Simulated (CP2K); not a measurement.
# CH6ClNSi (SMILES C[SiH](N)Cl): PM3, part 2 of 2

CP2K 2026.2. Earlier steps stand in the parts before.

## (3) The distorted shape

The input, gas.inp:

```
&GLOBAL
  PROJECT_NAME gas
  RUN_TYPE ENERGY
  PRINT_LEVEL MEDIUM
&END GLOBAL

&FORCE_EVAL
  METHOD QUICKSTEP
  &DFT
    &QS
      METHOD PM3
      EPS_DEFAULT 1.0E-10
      &SE
        &COULOMB
          CUTOFF [angstrom] 50
          RC_RANGE [angstrom] 0
        &END COULOMB
        &EXCHANGE
          CUTOFF [angstrom] 50
          RC_RANGE [angstrom] 0
        &END EXCHANGE
      &END SE
    &END QS
    &POISSON
      PERIODIC NONE
      POISSON_SOLVER ANALYTIC
    &END POISSON
    &SCF
      SCF_GUESS ATOMIC
      EPS_SCF 1.0E-06
      MAX_SCF 100
      ADDED_MOS 2
      &DIAGONALIZATION
        ALGORITHM STANDARD
      &END DIAGONALIZATION
      &MIXING
        METHOD DIRECT_P_MIXING
        ALPHA 0.4
      &END MIXING
    &END SCF
    &PRINT
      &MOMENTS
        PERIODIC F
        REFERENCE COM
        MAX_MOMENT 1
      &END MOMENTS
      &MO ON
        ENERGIES T
        OCCUPATION_NUMBERS T
        NDIGITS 6
        &EACH
          QS_SCF 0
        &END EACH
        ADD_LAST NUMERIC
      &END MO
      &HIRSHFELD OFF
      &END HIRSHFELD
    &END PRINT
  &END DFT
  &SUBSYS
    &CELL
      ABC 11.6 11.4 11.6
      PERIODIC NONE
    &END CELL
    &COORD
      C     -1.021887     1.073549    -0.155457
      Si    -0.153187    -0.524351     0.200743
      N      1.103213    -0.265951     1.324943
      Cl     0.594900    -1.392500    -1.900800
      H     -1.817587     0.922749    -0.887457
      H     -1.457087     1.482949     0.759143
      H     -0.324487     1.807549    -0.567257
      H     -1.034087    -1.576251     0.756743
      H      1.749913     0.495849     1.191743
      H      1.565113    -1.055451     1.747943
    &END COORD
    &TOPOLOGY
      &CENTER_COORDINATES
      &END CENTER_COORDINATES
    &END TOPOLOGY
  &END SUBSYS
&END FORCE_EVAL
```

Run with:

```bash
$ OMP_NUM_THREADS=1 cp2k.psmp -i gas.inp > gas.out 2>&1
```

Standard output:

```text
CP2K| version string:                                       CP2K version 2026.2
 CP2K| Input file name                                                   gas.inp

 GLOBAL| Basis set file name                                           BASIS_SET
 GLOBAL| Potential file name                                           POTENTIAL
 GLOBAL| Coordinate file name                                      __STD_INPUT__
 GLOBAL| Method name                                                        CP2K
 GLOBAL| Project name                                                        gas
 GLOBAL| Run type                                                         ENERGY
 GLOBAL| FFT library                                                       FFTW3
 GLOBAL| Diagonalization library                                       ScaLAPACK
 GLOBAL| Global print level                                               MEDIUM
 GLOBAL| Total number of message passing processes                             1
 GLOBAL| Number of threads for this process                                    1
 GLOBAL| CPU model name                                                  UNKNOWN

 CELL| Volume [angstrom^3]:                                          1533.984000
 CELL| Vector a [angstrom]:      11.600     0.000     0.000   |a| =    11.600000
 CELL| Vector b [angstrom]:       0.000    11.400     0.000   |b| =    11.400000
 CELL| Vector c [angstrom]:       0.000     0.000    11.600   |c| =    11.600000
 CELL| Angle (b,c), alpha [degree]:                                    90.000000
 CELL| Angle (a,c), beta  [degree]:                                    90.000000
 CELL| Angle (a,b), gamma [degree]:                                    90.000000
 CELL| Numerically orthorhombic:                                             YES
 CELL| Periodicity                                                          NONE

 GENERATE|  Preliminary Number of Bonds generated:                             0
 GENERATE|  Achieved consistency in connectivity generation.

                                   2008 - 2015

 SEMIEMPIRICAL|                             Coulomb Integral cutoff/taper values
 SEMIEMPIRICAL| Cutoff [a.u.]                                             94.486
 SEMIEMPIRICAL| Taper  [a.u.]                                             94.486
 SEMIEMPIRICAL| Range  [a.u.]                                              0.000

 SEMIEMPIRICAL|                            Exchange Integral cutoff/taper values
 SEMIEMPIRICAL| Cutoff [a.u.]                                             94.486
 SEMIEMPIRICAL| Taper  [a.u.]                                             94.486
 SEMIEMPIRICAL| Range  [a.u.]                                              0.000

 ATOMIC KIND INFORMATION

  1. Atomic kind: C                                     Number of atoms:       1

     Orbital Basis Set                                             Carbon_STO-6G

       Number of orbital shell sets:                                           2
       Number of orbital shells:                                               2
       Number of primitive Cartesian functions:                               12
       Number of Cartesian basis functions:                                    4
       Number of spherical basis functions:                                    4
       Norm type:                                                              2

     AE Potential information for                                         Carbon
       Gaussian exponent of the core charge distribution:               3.373250
       Electronic configuration (s p d ...):                       2   2   0   0

  2. Atomic kind: Si                                    Number of atoms:       1

     Orbital Basis Set                                            Silicon_STO-6G

       Number of orbital shell sets:                                           2
       Number of orbital shells:                                               2
       Number of primitive Cartesian functions:                               12
       Number of Cartesian basis functions:                                    4
       Number of spherical basis functions:                                    4
       Norm type:                                                              2

     AE Potential information for                                        Silicon
       Gaussian exponent of the core charge distribution:               1.623245
       Electronic configuration (s p d ...):                       2   2   0   0

  3. Atomic kind: N                                     Number of atoms:       1

     Orbital Basis Set                                           Nitrogen_STO-6G

       Number of orbital shell sets:                                           2
       Number of orbital shells:                                               2
       Number of primitive Cartesian functions:                               12
       Number of Cartesian basis functions:                                    4
       Number of spherical basis functions:                                    4
       Norm type:                                                              2

     AE Potential information for                                       Nitrogen
       Gaussian exponent of the core charge distribution:               3.555556
       Electronic configuration (s p d ...):                       2   3   0   0

  4. Atomic kind: Cl                                    Number of atoms:       1

     Orbital Basis Set                                           Chlorine_STO-6G

       Number of orbital shell sets:                                           2
       Number of orbital shells:                                               2
       Number of primitive Cartesian functions:                               12
       Number of Cartesian basis functions:                                    4
       Number of spherical basis functions:                                    4
       Norm type:                                                              2

     AE Potential information for                                       Chlorine
       Gaussian exponent of the core charge distribution:               2.040608
       Electronic configuration (s p d ...):                       2   5   0   0

  5. Atomic kind: H                                     Number of atoms:       6

     Orbital Basis Set                                           Hydrogen_STO-6G

       Number of orbital shell sets:                                           1
       Number of orbital shells:                                               1
       Number of primitive Cartesian functions:                                6
       Number of Cartesian basis functions:                                    1
       Number of spherical basis functions:                                    1
       Norm type:                                                              2

     AE Potential information for                                       Hydrogen
       Gaussian exponent of the core charge distribution:              12.500000
       Electronic configuration (s p d ...):                       1   0   0   0

 MOLECULE KIND INFORMATION

 All atoms are their own molecule, skipping detailed information

 TOTAL NUMBERS AND MAXIMUM NUMBERS

  Total number of            - Atomic kinds:                                   5
                             - Atoms:                                         10
                             - Shell sets:                                    14
                             - Shells:                                        14
                             - Primitive Cartesian functions:                 84
                             - Cartesian basis functions:                     22
                             - Spherical basis functions:                     22

  Maximum angular momentum of the orbital basis functions:                     1

 MODULE QUICKSTEP: ATOMIC COORDINATES IN ANGSTROM

   Atom Kind Element         X             Y             Z       Z(eff)     Mass
      1    1 C     6      4.811950      6.657900      5.720972   4.0000  12.0107
      2    2 Si   14      5.680650      5.060000      6.077172   4.0000  28.0855
      3    3 N     7      6.937050      5.318400      7.201372   5.0000  14.0067
      4    4 Cl   17      6.428737      4.191851      3.975629   7.0000  35.4530
      5    5 H     1      4.016250      6.507100      4.988972   1.0000   1.0079
      6    5 H     1      4.376750      7.067300      6.635572   1.0000   1.0079
      7    5 H     1      5.509350      7.391900      5.309172   1.0000   1.0079
      8    5 H     1      4.799750      4.008100      6.633172   1.0000   1.0079
      9    5 H     1      7.583750      6.080200      7.068172   1.0000   1.0079
     10    5 H     1      7.398950      4.528900      7.624371   1.0000   1.0079

 SCF PARAMETERS         Density guess:                                    ATOMIC
                        --------------------------------------------------------
                        max_scf:                                             100
                        max_scf_history:                                       0
                        max_diis:                                              4
                        --------------------------------------------------------
                        eps_scf:                                        1.00E-06
                        eps_scf_history:                                0.00E+00
                        eps_diis:                                       1.00E-01
                        eps_eigval:                                     1.00E-05
                        --------------------------------------------------------
                        level_shift [a.u.]:                             0.000000
                        added MOs                                         2    0
                        --------------------------------------------------------
                        Mixing method:                           DIRECT_P_MIXING
                        --------------------------------------------------------
                        No outer SCF

 PW_GRID| Information for grid number                                          1
 PW_GRID| Cutoff [a.u.]                                                      1.0
 PW_GRID| spherical cutoff:                                                   NO
 PW_GRID|   Bounds   1             -4       4                Points:           9
 PW_GRID|   Bounds   2             -4       4                Points:           9
 PW_GRID|   Bounds   3             -4       4                Points:           9
 PW_GRID| Volume element (a.u.^3)   14.20         Volume (a.u.^3)     10351.8373
 PW_GRID| Grid span                                                    FULLSPACE

 POISSON| Solver                                                        ANALYTIC
 POISSON| Periodicity                                                       NONE

 Extrapolation method: initial_guess

 Number of electrons:                                                         26
 Number of occupied orbitals:                                                 13
 Number of molecular orbitals:                                                15

 Number of orbital functions:                                                 22
 Number of independent orbital functions:                                     22

 SCF WAVEFUNCTION OPTIMIZATION

  Step     Update method      Time    Convergence         Total energy    Change
  ------------------------------------------------------------------------------
     1 P_Mix/Diag. 0.40E+00    0.0     0.69166106       -22.7044097907 -2.27E+01
     2 P_Mix/Diag. 0.40E+00    0.0     0.42843634       -24.4794410089 -1.78E+00
     3 P_Mix/Diag. 0.40E+00    0.0     0.26259235       -25.7830231511 -1.30E+00
     4 P_Mix/Diag. 0.40E+00    0.0     0.16059041       -26.6548256113 -8.72E-01
     5 P_Mix/Diag. 0.40E+00    0.0     0.10650869       -27.2118654048 -5.57E-01
     6 P_Mix/Diag. 0.40E+00    0.0     0.07734822       -27.5592205937 -3.47E-01
     7 DIIS/Diag.  0.56E-02    0.0     0.13080139       -27.7728913020 -2.14E-01
     8 P_Mix/Diag. 0.40E+00    0.0     0.00229190       -28.1044271237 -3.32E-01
     9 DIIS/Diag.  0.18E-03    0.0     0.00192795       -28.1044308533 -3.73E-06
    10 DIIS/Diag.  0.33E-03    0.0     0.00086676       -28.1044401896 -9.34E-06
    11 DIIS/Diag.  0.45E-03    0.0     0.00048373       -28.1044377804  2.41E-06
    12 DIIS/Diag.  0.44E-03    0.0     0.00012530       -28.1044387611 -9.81E-07
    13 DIIS/Diag.  0.44E-03    0.0     0.00251212       -28.1044385055  2.56E-07
    14 DIIS/Diag.  0.98E-05    0.0     0.00003341       -28.1044423212 -3.82E-06
    15 DIIS/Diag.  0.44E-05    0.0     0.00002095       -28.1044423223 -1.19E-09
    16 DIIS/Diag.  0.78E-06    0.0     0.00000277       -28.1044423226 -2.61E-10
    17 DIIS/Diag.  0.31E-06    0.0     0.00000078       -28.1044423226 -1.15E-11

  *** SCF run converged in    17 steps ***

  Core-core repulsion energy [eV]:                           1391.69781287733713
  Core Hamiltonian energy [eV]:                             -1151.61974008937796
  Two-electron integral energy [eV]:                        -2009.67768180636472
  Electronic energy [eV]:                                   -2156.45858099256066

  Total energy [eV]:                                         -764.76076811522330

  Atomic reference energy [eV]:                               762.09091352599467
  Heat of formation [kcal/mol]:                               -61.56831433716786

 MO| EIGENVALUES AND OCCUPATION NUMBERS
 MO|
 MO|  Index      Eigenvalue [a.u.]        Eigenvalue [eV]             Occupation
 MO|      1              -1.964463             -53.455758               2.000000
 MO|      2              -1.088736             -29.626003               2.000000
 MO|      3              -1.036979             -28.217641               2.000000
 MO|      4              -0.600296             -16.334895               2.000000
 MO|      5              -0.564893             -15.371512               2.000000
 MO|      6              -0.525447             -14.298140               2.000000
 MO|      7              -0.522993             -14.231362               2.000000
 MO|      8              -0.457407             -12.446687               2.000000
 MO|      9              -0.427660             -11.637216               2.000000
 MO|     10              -0.421719             -11.475562               2.000000
 MO|     11              -0.364994              -9.932005               2.000000
 MO|     12              -0.361592              -9.839431               2.000000
 MO|     13              -0.345681              -9.406448               2.000000
 MO|     14              -0.017113              -0.465660               0.000000
 MO|     15               0.018636               0.507103               0.000000
 MO| Sum:                                                              26.000000
 MO| E(Fermi):           -0.345681 a.u.         -9.406448 eV
 MO| Band gap:            0.328568 a.u.          8.940787 eV

 POPULATION ANALYSIS

  # Atom   Element   Kind        Atomic population                    Net charge
       1      C         1                 4.302172                     -0.302172
       2      Si        2                 3.283051                      0.716949
       3      N         3                 5.170937                     -0.170937
       4      Cl        4                 7.430503                     -0.430503
       5      H         5                 0.928227                      0.071773
       6      H         5                 0.932877                      0.067123
       7      H         5                 0.936355                      0.063645
       8      H         5                 1.114063                     -0.114063
       9      H         5                 0.953936                      0.046064
      10      H         5                 0.947879                      0.052121
 # Total charge                          26.000000                     -0.000000

 SE_DIPOLE| Dipole type                                             non-periodic
 SE_DIPOLE| Moment [a.u.]           0.13054643      -0.74903640      -1.40150503
 SE_DIPOLE| Moment [Debye]          0.33181590      -1.90386046      -3.56227013
 SE_DIPOLE| Derivative [a.u.]       0.00000000       0.00000000       0.00000000

 ENERGY| Total FORCE_EVAL ( QS ) energy [hartree]            -28.104442322618674

 MEMORY| Estimated peak process memory [MiB]                                 138

 -------------------------------------------------------------------------------
 ----                             MULTIGRID INFO                            ----
 -------------------------------------------------------------------------------
 total grid count     :          2970              cutoff [a.u.]            1.00

 -------------------------------------------------------------------------------
 -                                                                             -
 -                                T I M I N G                                  -
 -                                                                             -
 -------------------------------------------------------------------------------
 SUBROUTINE                       CALLS  ASD         SELF TIME        TOTAL TIME
                                MAXIMUM       AVERAGE  MAXIMUM  AVERAGE  MAXIMUM
 CP2K                                 1  1.0    0.002    0.002    0.026    0.026
 qs_energies                          1  2.0    0.000    0.000    0.019    0.019
 scf_env_do_scf                       1  3.0    0.000    0.000    0.018    0.018
 scf_env_do_scf_inner_loop           17  4.0    0.001    0.001    0.018    0.018
 qs_scf_new_mos                      17  5.0    0.000    0.000    0.012    0.012
 calculate_dm_sparse                 17  6.0    0.000    0.000    0.008    0.008
 cp_dbcsr_plus_fm_fm_t               17  7.0    0.000    0.000    0.007    0.007
 dbcsr_multiply_generic              17  8.0    0.000    0.000    0.006    0.006
 qs_ks_update_qs_env                 17  5.0    0.000    0.000    0.004    0.004
 rebuild_ks_matrix                   17  6.0    0.000    0.000    0.004    0.004
 build_se_fock_matrix                17  7.0    0.000    0.000    0.004    0.004
 make_m2s                            34  9.0    0.000    0.000    0.003    0.003
 qs_init_subsys                       1  2.0    0.000    0.000    0.003    0.003
 build_fock_matrix_coulomb           17  8.0    0.001    0.001    0.003    0.003
 dbcsr_finalize                     302 10.2    0.001    0.001    0.002    0.002
 -------------------------------------------------------------------------------

 -------------------------------------------------------------------------------
```

Run time: 0.22 s. Hardware: 1 thread of Arm Neoverse V2, shared host.

## (4) Results

The summary covers parts 1 to 2.

At PM3:

```
                                                           quantity           value
                                          first shape: total energy    -28.11406 Eh
                                         first shape: dipole moment          2.76 D
                                           first shape: HOMO energy        -9.33 eV
                                           first shape: LUMO energy         0.15 eV
                                         first shape: HOMO–LUMO gap         9.48 eV
                                     first shape: heat of formation  -67.6 kcal/mol
                                      distorted shape: total energy    -28.10444 Eh
                                     distorted shape: dipole moment          4.05 D
                                       distorted shape: HOMO energy        -9.41 eV
                                       distorted shape: LUMO energy        -0.47 eV
                                     distorted shape: HOMO–LUMO gap         8.94 eV
                                 distorted shape: heat of formation  -61.6 kcal/mol
energy change with the Si2–Cl4 bond stretched from 2.081 to 2.394 Å        0.262 eV
```

In words: With the Si2–Cl4 bond stretched from 2.081 to 2.394 Å the energy rises by 0.26 eV (6.0 kcal/mol). The first shape isn't relaxed at this level, so the change isn't measured from a minimum.
